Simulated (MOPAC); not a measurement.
**C2HF2Ga (SMILES C#[C][Ga]([F])[F]) at AM1**

What is the vertical ionisation energy of C2HF2Ga at AM1? 

The results are computed with MOPAC 23.2.5.

5 further runs of the same task are left out: 5 set aside as unsound or not needed.

### 1 Starting point

C2HF2Ga: 6 atoms, total charge 0, spin state singlet. As SMILES, `C#[C][Ga]([F])[F]`. The shape was relaxed beforehand at AM1.

Bond lengths: C1–C2 1.207 Å, C2–Ga3 1.854 Å, Ga3–F4 1.687 Å, Ga3–F5 1.687 Å, C1–H6 1.064 Å. Angles: C1–C2–Ga3 179.9°, C2–Ga3–F4 114.5°, C2–Ga3–F5 114.5°, F4–Ga3–F5 131.1°, C2–C1–H6 180.0°.

### 2 The harmonic vibrations at AM1

Input file c2hf2ga.mop:

```
AM1 THERMO FORCE AUX(PRECISION=9) THREADS=1
C2HF2Ga
C#[C][Ga]([F])[F]
C     -0.232373 +1     0.919967 +1     1.500495 +1
C     -0.077262 +1     0.292679 +1     0.480902 +1
Ga     0.162860 +1    -0.671568 +1    -1.083836 +1
F      0.202942 +1    -2.345096 +1    -0.873825 +1
F      0.304616 +1     0.274486 +1    -2.473515 +1
H     -0.369043 +1     1.473118 +1     2.398960 +1
```

Command:

```console
mopac c2hf2ga.mop
```

c2hf2ga.out (excerpt; [...] marks lines left out):

```text
MOPAC v23.2.5
AM1 CALCULATION RESULTS
[...]
           Empirical Formula: C2 H Ga F2  =     6 atoms
      MOLECULAR POINT GROUP   :   C2v
[...]
 DIPOLE           X         Y         Z       TOTAL
 POINT-CHG.    -1.281    -0.001    -0.000     1.281
 HYBRID        -0.585    -0.000    -0.000     0.585
 SUM           -1.866    -0.001    -0.000     1.866
          GRADIENT NORM =   0.11155
[...]
          ZERO POINT ENERGY      14.200 KCAL/MOL
[...]
 FREQUENCY           101.73         C 1 -- C 2         +53.8% (230.7%)      0.0%
[...]
 FREQUENCY           106.93         C 1 -- C 2         +48.6% (120.8%)      0.0%
[...]
 FREQUENCY           864.46         C 1 -- H 6         +92.8% ( 96.8%)      0.0%
[...]
 FREQUENCY           880.13         C 1 -- H 6         +92.5% ( 96.1%)      0.0%
[...]
 FREQUENCY          2165.53         C 1 -- C 2         +65.9% (101.1%)    100.0%
[...]
 FREQUENCY          3416.28         C 1 -- H 6         +95.6% ( 99.5%)    100.0%
[...]
   TEMP. (K)   PARTITION FUNCTION   H.O.F.    ENTHALPY  HEAT CAPACITY ENTROPY
                                   KCAL/MOL   CAL/MOLE    CAL/K/MOL  CAL/K/MOL
 298.00  VIB.     0.3248D+02                  2327.7786    13.6296    14.7282
         ROT.     0.7936D+05                   888.2803     2.9808    25.3998
         INT.     0.2578D+07                  3216.0589    16.6104    40.1280
         TRA.     0.1479D+28                  1480.4672     4.9680    40.5605
         TOT.                      -10.699    4696.5260    21.5784    80.6885
 200.00  VIB.     0.8466D+01                  1128.9272    10.6457     9.8895
         ROT.     0.4363D+05                   596.1613     2.9808    24.2112
[...]
           FORCE CONSTANT IN CARTESIAN COORDINATES (Millidynes/A)
    ATOM   CHEMICAL       X               Y               Z
   NUMBER   SYMBOL  FORCE CONSTANT  FORCE CONSTANT  FORCE CONSTANT
      1       C       23.048657        1.189855        1.163803
      2       C       18.362438        0.606256        0.713803
      3      Ga        2.431872        1.971800        4.406099
      4       F        0.805071        0.935349        2.262534
      5       F        0.805950        0.932902        2.264101
      6       H        6.307825        0.347946        0.345279
[...]
 * JOB ENDED NORMALLY *
[...]
```

Run time: 0.1 s. Hardware: 1 thread of Intel Xeon Platinum 8375C at 2.90GHz (Ice Lake), shared host.

### 3 The doublet cation: the energy at AM1

Input file input.mop:

```
DISP CHARGE=1 UHF 1SCF AM1 AUX(PRECISION=9) THREADS=1
C2HF2Ga

C -0.232373 1 0.919967 1 1.500495 1
C -0.077262 1 0.292679 1 0.480902 1
Ga 0.162860 1 -0.671568 1 -1.083836 1
F 0.202942 1 -2.345096 1 -0.873825 1
F 0.304616 1 0.274486 1 -2.473515 1
H -0.369043 1 1.473118 1 2.398960 1
```

Command:

```console
mopac input.mop
```

input.out (excerpt; [...] marks lines left out):

```text
MOPAC v23.2.5
AM1 CALCULATION RESULTS
[...]
           Empirical Formula: C2 H Ga F2  =     6 atoms
      MOLECULAR POINT GROUP   :   C2v
[...]
     SCF FIELD WAS ACHIEVED
[...]
                              SUM =        248.13832 KCAL/MOL = FINAL HEAT OF FORMATION
          TOTAL ENERGY            =      -1285.58273 EV
          ELECTRONIC ENERGY       =      -2645.83076 EV
          CORE-CORE REPULSION     =       1360.24803 EV
          COSMO AREA              =        116.25 SQUARE ANGSTROMS
          COSMO VOLUME            =         98.60 CUBIC ANGSTROMS
          IONIZATION POTENTIAL    =         18.187007 EV
          ALPHA SOMO LUMO (EV)    =        -18.187 -8.109
          BETA  SOMO LUMO (EV)    =        -18.201-10.719
          NO. OF ALPHA ELECTRONS  =         13
          NO. OF BETA  ELECTRONS  =         12
          MOLECULAR WEIGHT        =        132.7617         POINT GROUP:  C2v
[...]
                             CARTESIAN COORDINATES
   1    C       -0.232373000     0.919967000     1.500495000
   2    C       -0.077262000     0.292679000     0.480902000
   3   Ga        0.162860000    -0.671568000    -1.083836000
   4    F        0.202942000    -2.345096000    -0.873825000
   5    F        0.304616000     0.274486000    -2.473515000
   6    H       -0.369043000     1.473118000     2.398960000
           Empirical Formula: C2 H Ga F2  =     6 atoms
      MOLECULAR POINT GROUP   :   C2v
[...]
              NET ATOMIC CHARGES AND DIPOLE CONTRIBUTIONS
  ATOM NO.   TYPE          CHARGE      No. of ELECS.   s-Pop       p-Pop
    1          C           0.196232        3.8038     1.32351     2.48025
    2          C          -0.047155        4.0472     1.44619     2.60097
    3         Ga           1.074358        1.9256     0.35265     1.57299
    4          F          -0.252635        7.2526     1.88737     5.36527
    5          F          -0.252582        7.2526     1.88736     5.36522
    6          H           0.281782        0.7182     0.71822
 DIPOLE           X         Y         Z       TOTAL
 POINT-CHG.    -1.088     4.379     7.107     8.418
 HYBRID        -0.118     0.475     0.771     0.913
 SUM           -1.206     4.854     7.878     9.332
[...]
                    (S**2)  =    0.753169
[...]
 * JOB ENDED NORMALLY *
[...]
```

It took 0.04 s on 1 thread of Intel Xeon Platinum 8375C at 2.90GHz (Ice Lake), shared host.

### 4 Summary of results

Level: AM1.

```
                                          quantity           value
                     run 2, AM1: heat of formation  -10.7 kcal/mol
            run 2, AM1: lowest harmonic wavenumber        102 cm⁻¹
           run 2, AM1: highest harmonic wavenumber       3416 cm⁻¹
                     run 2, AM1: zero-point energy     59.4 kJ/mol
                      doublet cation: total energy    -47.24429 Eh
        doublet cation: HOMO energy (over α and β)       -18.19 eV
                 doublet cation: heat of formation  248.1 kcal/mol
                              doublet cation: ⟨S²⟩           0.753
vertical ionisation energy (to the doublet cation)       11.224 eV
```

**Reading.** Removing an electron at fixed nuclei costs 11.22 eV (1083 kJ/mol). All 12 modes (run 2, AM1) are real, so the shape is a minimum at this level.
